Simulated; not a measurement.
**CsC2: a trial structure relaxed**

Where does CsC2 go from the start given, quartz type (P3_121, No. 152)?

Computed with an electronic-structure code (DFT PBE, scalar-relativistic, plane waves, PAW, unless a step's input says otherwise).

2 further runs of the same task are left out: 2 set aside as unsound or not needed.

## (1) The structure to begin with

It takes space group P3_121 (No. 152, trigonal). Conventional cell: a = 6.196 Å, b = 6.196 Å, c = 6.816 Å, α = 90.00°, β = 90.00°, γ = 120.00°. Cs (site symmetry 2) has 4 C at 2.03 Å as nearest neighbours. C (site symmetry 1) has 2 Cs at 2.03 Å as nearest neighbours.

Structure file:

```
Cs C
1.0
     6.19580    0.00000    0.00000
    -3.09790    5.36572    0.00000
     0.00000    0.00000    6.81627
Cs C
3 6
Direct
  0.46500 0.00000 0.33333
  0.00000 0.46500 0.66667
  0.53500 0.53500 0.00000
  0.41500 0.27200 0.21300
  0.72800 0.14300 0.54633
  0.85700 0.58500 0.87967
  0.27200 0.41500 0.78700
  0.14300 0.72800 0.45367
  0.58500 0.85700 0.12033
```

## (2) Quick check of gap, pressure and forces

The input, input.yaml:

```yaml
crystal:
  lattice:
    - [6.1958014546, 0.0, 0.0]
    - [-3.0979007273, 5.3657214564, 0.0]
    - [0.0, 0.0, 6.8162660598]
  atoms:
    - { symbol: Cs, position: [0.465, 0.0, 0.3333333333] }
    - { symbol: Cs, position: [0.0, 0.465, 0.6666666667] }
    - { symbol: Cs, position: [0.535, 0.535, 0.0] }
    - { symbol: C, position: [0.415, 0.272, 0.213] }
    - { symbol: C, position: [0.728, 0.143, 0.5463333333] }
    - { symbol: C, position: [0.857, 0.585, 0.8796666667] }
    - { symbol: C, position: [0.272, 0.415, 0.787] }
    - { symbol: C, position: [0.143, 0.728, 0.4536666667] }
    - { symbol: C, position: [0.585, 0.857, 0.1203333333] }
basis:
  ecutwfc: 420
kpoints:
  mp_grid: { grid: [3, 3, 4] }
hamiltonian:
  xc: pbe
scf:
  occupations: { method: gaussian, width: 0.1 }
  lower_state_search: "off"
output:
  forces: true
  stress: true
  eigenvalues: true
```

On the command line:

```sh
$ dft run input.yaml --threads 1 --pin off --max-ram 2560MiB --backend cpu --events-out ev --progress --plain --runs-dir out
```

Standard output:

```text
Warning: RAYON_NUM_THREADS=1 ignored (pool sized by the plan → 1); use --threads N
Engine: dft, aarch64-unknown-linux-gnu
Pseudopotentials: kind: paw
Pseudopotential: Cs, paw, valence charge 9, recommended cutoff 420 eV (normal), Cs.paw
Pseudopotential: C, paw, valence charge 4, recommended cutoff 420 eV (normal), C.paw
Functional definition: PBE
  parameter kappa = 0.804
  parameter beta = 0.06672455060314922
  exchange = pbe_x(kappa = kappa, mu = beta*pi^2/3)
  correlation = pbe_c(beta = beta)
Crystal: 9 atoms, lattice volume = 226.606 Å³
Basis set: ecut = 420 eV, 4445 PW (Γ), exchange–correlation on 90×90×96 points (8 copies of the dense FFT grid, shifted against one another)
Bands: 35, of which v1, the nominal top of the filled ones, is band 26 counted from 1 (25 counted from 0)
Symmetry: 6 space group operations
Space group: P3121 (ITA 152), of the structure as read, at distance tolerance 6.1e-5 Å
k-points: 10 of 36 (time reversal used)
Non-local potential: Cs, projectors of the file, l = 0: 3, l = 1: 2, l = 2: 2, l = 3: 2
Non-local potential: C, projectors of the file, l = 0: 2, l = 1: 2, l = 2: 1
PAW form: soft (Blöchl's): semilocal exchange-correlation on the pseudo side does not see the compensation charge
PAW one-centre angular grid: Cs, 194 points (default); XC on 64 Gauss nodes
PAW one-centre angular grid: C, 110 points (default); XC on 64 Gauss nodes
Initial density: superposition of atomic densities (neutral atoms: chi_scale 0, normalization atom), corrected by the library's trained network
Initial wavefunctions: pseudopotential atomic-orbital guess
Functional: x = pbe(κ = 0.804, μ = 0.2195149727645171), c = pbe(β = 0.06672455060314922)
SCF iter   1: F=—  HF=-18471.613024 eV  |F-HF|=—  |Δ(HF+E_count)|=         —  Δρ=4.45e-2  dr2=6.57e0  ethr=1.77e-3  ⟨swp⟩=8.1  Hψ=1840  notcnv=0
preconditioner: auto → LDOS  [metal: Δε(μ)=0.017 eV  Ē_g=8.457 eV  σ=0.100 eV  W_gap=0.10  n_scr=28 (ndim 8)  ℏωp=16.5 eV  f_vac=0.187  D(μ)=9.53/eV (n_scr^D=82)  β→1.0]
SCF iter   2: F=—  HF=-18469.596584 eV  |F-HF|=—  |Δ(HF+E_count)|=    2.02e0  Δρ=1.54e-2  dr2=4.52e-1  ethr=1.77e-3  ⟨swp⟩=3.0  Hψ=803  notcnv=0  defer=31
SCF iter   3: F=—  HF=-18469.635342 eV  |F-HF|=—  |Δ(HF+E_count)|=   3.88e-2  Δρ=5.20e-3  dr2=6.22e-2  ethr=8.87e-4  ⟨swp⟩=2.5  Hψ=571  notcnv=0  defer=31
SCF iter   4: F=—  HF=-18469.624702 eV  |F-HF|=—  |Δ(HF+E_count)|=   1.06e-2  Δρ=1.78e-3  dr2=8.00e-3  ethr=1.22e-4  ⟨swp⟩=2.0  Hψ=606  notcnv=0  defer=31
SCF iter   5: F=—  HF=-18469.623006 eV  |F-HF|=—  |Δ(HF+E_count)|=   1.70e-3  Δρ=3.71e-4  dr2=3.26e-4  ethr=1.57e-5  ⟨swp⟩=2.0  Hψ=534  notcnv=0  defer=31
SCF iter   6: F=—  HF=-18469.623009 eV  |F-HF|=—  |Δ(HF+E_count)|=   2.80e-6  Δρ=1.20e-4  dr2=3.09e-5  ethr=6.39e-7  ⟨swp⟩=2.0  Hψ=534  notcnv=0  defer=31
SCF iter   7: F=—  HF=-18469.623126 eV  |F-HF|=—  |Δ(HF+E_count)|=   1.16e-4  Δρ=3.50e-5  dr2=2.68e-6  ethr=6.06e-8  ⟨swp⟩=3.0  Hψ=634  notcnv=0  defer=31
SCF iter   8: F=-18469.623126 eV  HF=-18469.623126 eV  |F-HF|=2.63e-8  |Δ(HF+E_count)|=   5.46e-7  Δρ=6.23e-6  dr2=8.03e-8  ethr=1.96e-10  ⟨swp⟩=11.0  Hψ=1899  notcnv=0
SCF 1 converged in 8 iterations: F = -18469.623126 eV  dr2 = 8.03e-8
SCF converged after 8 iterations
Free energy (F): -18469.623126 eV
Harris-Foulkes:  -18469.623126 eV  (|F-HF|=2.63e-8)
Internal energy: -18469.583194 eV  (E = F + TS)
E sigma→0 (E₀):  -18469.603160 eV
Entropy (-TS):   -0.039932 eV (-4.437 meV/atom)
Fermi energy:    3.329583 eV
--- Per-component energies (eV) ---
  E_band       = -243.267649
  E_kinetic    = 950.308248
  E_local      = -2159.311554  (includes V_loc(G=0)·N_el)
  E_nonlocal   = 274.539725
  E_hartree    = 759.153520
  E_xc         = -807.891174
  E_vxc        = -733.629225  (∫ρ·V_xc dr)
  E_paw        = -15791.012543  (= ΣΔE_a)
  E_vpaw       = -93.490808  (= ΣTr[D̂ρ^β])
  E_aug_tail   = 0.000016  (compensation charges beyond the density's cutoff)
  E_ewald      = -1695.369431
  E_smearing   = -0.039932  (= −TS)
  E_closure    = -0.000000  (closes the sum)
  Σ components = -18469.623126   (vs F -18469.623126, Δ=0.00e0)
--- Forces (eV/Å), atoms counted from 1 ---
  atom   1  Cs    -0.41041623     0.00000000     0.00000000
  atom   2  Cs     0.20520812    -0.35543088     0.00000000
  atom   3  Cs     0.20520812     0.35543088    -0.00000000
  atom   4  C     -1.36066787     0.01160103     0.79561829
  atom   5  C      0.67028715    -1.18417346     0.79561829
  atom   6  C      0.69038073     1.17257243     0.79561829
  atom   7  C      0.69038073    -1.17257243    -0.79561829
  atom   8  C     -1.36066787    -0.01160103    -0.79561829
  atom   9  C      0.67028715     1.18417346    -0.79561829
  max |Σ_I F_I| component: 5.55e-16 eV/Å
--- Stress (GPa, compression-positive) ---
       14.663346       0.000000      -0.000000
        0.000000      14.663346      -0.000000
       -0.000000      -0.000000      15.631863
  P = ⅓ Tr σ = 14.9862 GPa (149.862 kbar)
--- Band table (eV; the first three rows and the last of 10) ---
  k-point 0: bands = ["-19.6698", "-19.2545", "-19.2545", "-9.8919", "-9.6607", "-9.6607", "-9.3023", "-9.3023", "-7.2590", "-7.2477", "-7.0935", "-7.0935", "-2.7932", "-0.7773", "-0.5920", "-0.5920", "0.2756", "0.2756", "1.5780", "2.0414", "2.0414", "2.0650", "2.2299", "2.2299", "3.4160", "3.4170", "3.4170", "3.7990", "3.7990", "5.8632", "5.9327", "5.9327", "6.6331", "7.6386", "7.6386"]
  k-point 1: bands = ["-19.6346", "-19.3984", "-19.1452", "-9.8590", "-9.7025", "-9.6898", "-9.6294", "-8.7530", "-7.5193", "-7.2722", "-7.2491", "-6.9095", "-2.4848", "-1.1523", "-0.5951", "-0.3096", "0.0969", "0.3712", "1.6933", "1.8544", "1.9209", "1.9698", "2.3245", "2.4929", "2.8013", "3.4560", "3.8191", "3.8204", "4.0865", "4.8439", "5.8580", "6.4133", "6.8271", "7.5676", "7.9876"]
  k-point 2: bands = ["-19.5365", "-19.5365", "-19.1042", "-9.8064", "-9.7804", "-9.7804", "-9.6417", "-8.1077", "-8.1077", "-7.2999", "-7.2999", "-6.8262", "-1.8144", "-1.8144", "-0.4611", "-0.1221", "-0.1221", "0.3912", "1.6771", "1.7513", "1.7513", "2.1956", "2.1956", "2.5642", "3.1168", "3.1168", "3.9709", "3.9925", "3.9925", "4.3902", "5.9108", "6.3942", "7.1711", "7.1711", "8.4277"]
  k-point 9: bands = ["-19.5325", "-19.3301", "-19.3301", "-9.9512", "-9.7761", "-9.7761", "-8.9523", "-8.9523", "-8.0099", "-7.0836", "-7.0836", "-7.0317", "-1.7046", "-0.9712", "-0.9712", "-0.9689", "-0.0987", "-0.0987", "1.8241", "2.0045", "2.0045", "2.4761", "2.4761", "2.4791", "3.1134", "3.4393", "3.4393", "4.2337", "4.2337", "5.7002", "6.0690", "6.0690", "6.7180", "6.7761", "6.7761"]
```

Run time: 11 s. Hardware: 1 thread of Arm Neoverse V1, shared host; peak memory 0.4 GiB.

The probe gives pressure 15.0 GPa, largest force 1.58 eV/Å, gap on this mesh none (metal). With stress or forces this large, a rough relaxation on a coarse mesh goes ahead of the careful one.

(Continued in part 2 of 3.)
